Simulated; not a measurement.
# YGaF: one candidate of a structure search, part 2 of 2

Aim: relax a trial structure of YGaF and see where it ends.

DFT PBE, scalar-relativistic, plane waves, PAW. Earlier steps stand in the parts before.

## Step 4: Relaxation on the finer mesh

The end of the coarse run is made exact in the group found at a tolerance of 0.06 Å and reduced to its primitive cell.

The input, input.yaml:

```yaml
crystal:
  lattice:
    - [4.4606870852, 0.0, 0.0]
    - [-2.2303435426, 3.8630683341, 0.0]
    - [0.0, 0.0, 3.3610126793]
  atoms:
    - { symbol: "Y", position: [0.3333333333, 0.6666666667, 0.0] }
    - { symbol: Ga, position: [0.0, 0.0, 0.5] }
    - { symbol: F, position: [0.6666666667, 0.3333333333, 0.5] }
basis:
  ecutwfc: 420
kpoints:
  mp_grid: { grid: [12, 12, 14] }
hamiltonian:
  xc: pbe
scf:
  occupations: { method: gaussian, width: 0.1 }
output:
  forces: true
  stress: true
  eigenvalues: true
relax:
  adjacent_minimum: "off"
  f_tol: 0.01
  max_steps: 80
  cell: { stress_tol: 0.05 }
```

Command:

```console
$ dft run input.yaml --threads 1 --pin off --max-ram 2048MiB --backend cpu --events-out ev --progress --plain --runs-dir out
```

Standard output, cut to the lines that bear on the results:

```text
Warning: RAYON_NUM_THREADS=1 ignored (pool sized by the plan → 1); use --threads N
[...]
Pseudopotentials: kind: paw
Pseudopotential: Y, paw, valence charge 11, recommended cutoff 420 eV (normal), Y.paw
Pseudopotential: Ga, paw, valence charge 13, recommended cutoff 420 eV (normal), Ga.paw
Pseudopotential: F, paw, valence charge 7, recommended cutoff 420 eV (normal), F.paw
Functional definition: PBE
[...]
Crystal: 3 atoms, lattice volume = 57.917 Å³
Basis set: ecut = 420 eV, 1133 PW (Γ), exchange–correlation on 60×60×48 points (8 copies of the dense FFT grid, shifted against one another)
Bands: 20, of which v1, the nominal top of the filled ones, is band 16 counted from 1 (15 counted from 0)
Symmetry: 12 space group operations
Space group: P-6m2 (ITA 187), of the structure as read, at distance tolerance 3.9e-5 Å
k-points: 152 of 2016 (time reversal used)
[...]
       -0.000000       0.000000       0.033947
  P = ⅓ Tr σ = 0.0252 GPa (0.252 kbar)
--- Band table (eV; the first three rows and the last of 152) ---
  k-point 0: bands = ["-33.7766", "-14.2233", "-13.7952", "-13.7952", "-13.4402", "-5.2289", "-5.2289", "-5.2076", "-5.1840", "-5.1840", "2.3654", "3.7699", "3.7699", "4.5898", "9.0224", "9.5743", "9.5743", "13.0140", "13.0140", "14.3056"]
[...]
--- Relaxed structure (3 steps of the walk, 3 accepted, 1 SCFs on fresh bases) ---
  F+E_penalty+E_count = -8440.38896574 eV   max|allowed force component| = 4.318e-17 eV/Å   (the final SCF, on the basis selected at the relaxed cell)
  cell:  # Å, volume = 58.3219 Å³
    - [4.458603917996476, -2.775561303981147e-35, 0.0]
    - [-2.229301958998238, 3.8612642583977785, 5.339490879096365e-19]
    - [0.0, 4.645555033856935e-19, 3.387688355959952]
  atoms:
    - { symbol: Y, position: [0.3333333333333333, 0.6666666666666666, 3.009265538105056e-34] }
    - { symbol: Ga, position: [-2.8888949165808538e-34, -5.657419211637505e-34, 0.49999999999999994] }
    - { symbol: F, position: [0.6666666666666666, 0.3333333333333333, 0.49999999999999994] }
```

Run time: 76 s. Hardware: 1 thread of Intel Xeon Platinum 8259CL at 2.50GHz (Skylake/Cascade Lake), shared host; peak memory 0.56 GiB.

Relaxation path:

```
step  E - E(step 1) (eV/cell)  largest force component (eV/Å)  pressure (GPa)  volume (Å³)
   1                   0.0000                          0.0000            0.33        57.92
   2                   0.0002                          0.0000           -0.22        58.55
   3                  -0.0003                          0.0000            0.00        58.32
   4                  -0.0009                          0.0000            0.03        58.32
```

Step 1 is the start. Step 4 repeats the geometry before it on a plane-wave basis chosen anew for that cell, so its energy need not be comparable with the rows above.

|  | before | after | change |
| --- | --- | --- | --- |
| a (Å) | 4.461 | 4.459 | 0.0 % |
| b (Å) | 4.461 | 4.459 | 0.0 % |
| c (Å) | 3.361 | 3.388 | +0.8 % |
| volume (Å³/atom) | 19.31 | 19.44 | +0.7 % |
| shortest distance (Å) | 2.575 | 2.574 | 0.0 % |
| space group (0.01 Å) | P-6m2 | P-6m2 | same |

Forces and stress were held to the start's 12 operations: a distortion of lower symmetry was not tested.

## Step 5: The same system, input altered

The input, input.yaml:

```yaml
crystal:
  lattice:
    - [4.458603918, 0.0, 0.0]
    - [-2.229301959, 3.8612642584, 0.0]
    - [0.0, 0.0, 3.387688356]
  atoms:
    - { symbol: "Y", position: [0.3333333333, 0.6666666667, 0.0] }
    - { symbol: Ga, position: [0.0, 0.0, 0.5] }
    - { symbol: F, position: [0.6666666667, 0.3333333333, 0.5] }
basis:
  ecutwfc: 420
kpoints:
  mp_grid: { grid: [12, 12, 14] }
hamiltonian:
  xc: pbe
  pseudopotentials: { kind: nc }
scf:
  occupations: { method: gaussian, width: 0.1 }
  max_iter: 80
output:
  forces: true
  eigenvalues: true
  stress: true
magnetization:
  spin_polarized: true
  spin_orbit: true
```

Command:

```console
$ dft run input.yaml --threads 1 --pin off --max-ram 2048MiB --backend cpu --events-out ev --progress --plain --runs-dir out
```

Standard output:

```text
Error: 2 input errors — fix all and re-run
  1. inconsistent input (magnetization.spin_orbit, magnetization.noncollinear): true requires noncollinear: true — spin–orbit coupling acts on 2-spinor wavefunctions; set both flags
  2. inconsistent input (magnetization.spin_orbit, hamiltonian.pseudopotentials.kind): true requires a fully-relativistic hamiltonian.pseudopotentials.kind (nc_fr or paw_fr), or kind: all_electron without datasets and paw, which then solves Dirac's equation on LAPW. paw_fr resolves this project's PAW files (source: dft) by j as it reads them
```

Run time: 0.03 s. Hardware: 1 thread of Intel Xeon Platinum 8259CL at 2.50GHz (Skylake/Cascade Lake), shared host; peak memory 0.043 GiB.

## Step 6: Why it ended so

The run ended at the input check. The line that matters: «2 input errors — fix all and re-run 1. inconsistent input (magnetization.spin_orbit, magnetization.noncollinear): true requires noncollinear: true — spin–orbit coupling acts on 2-spinor wavefunctions; set both flags»

The suspect setting: magnetization.spin_orbit is true. The potentials chosen hold no spin-orbit term, or the run isn't non-collinear.

Fix: delete magnetization.spin_orbit (the default then holds).

## Step 7: Results

What follows sums up all 2 parts. Changes of volume or cell count from the first structure of part 1.

| quantity | value |
| --- | --- |
| symmetry at the end (tolerance 0.05 Å) | space group P-6m2 (No. 187) |
| conventional cell | a = 4.459 Å, b = 4.459 Å, c = 3.388 Å, α = 90.00°, β = 90.00°, γ = 120.00° |
| volume | 19.44 Å³/atom |
| energy over the elements (uncorrected; H, N, O, F and Cl as molecules) | -1.03 eV/atom |
| gap on the mesh | none (metal) |

**Reading.** The space group P-6m2 (No. 187) is kept, and the volume per atom grows by 7.9 % from the first guess. It lies below the elements, which doesn't yet make it stable: competing phases were not computed in this session. No finished test with a distortion of lower symmetry is shown, so the end may be a saddle point. The final runs have no spin polarisation, so no magnetic state was tried and one may lie lower.
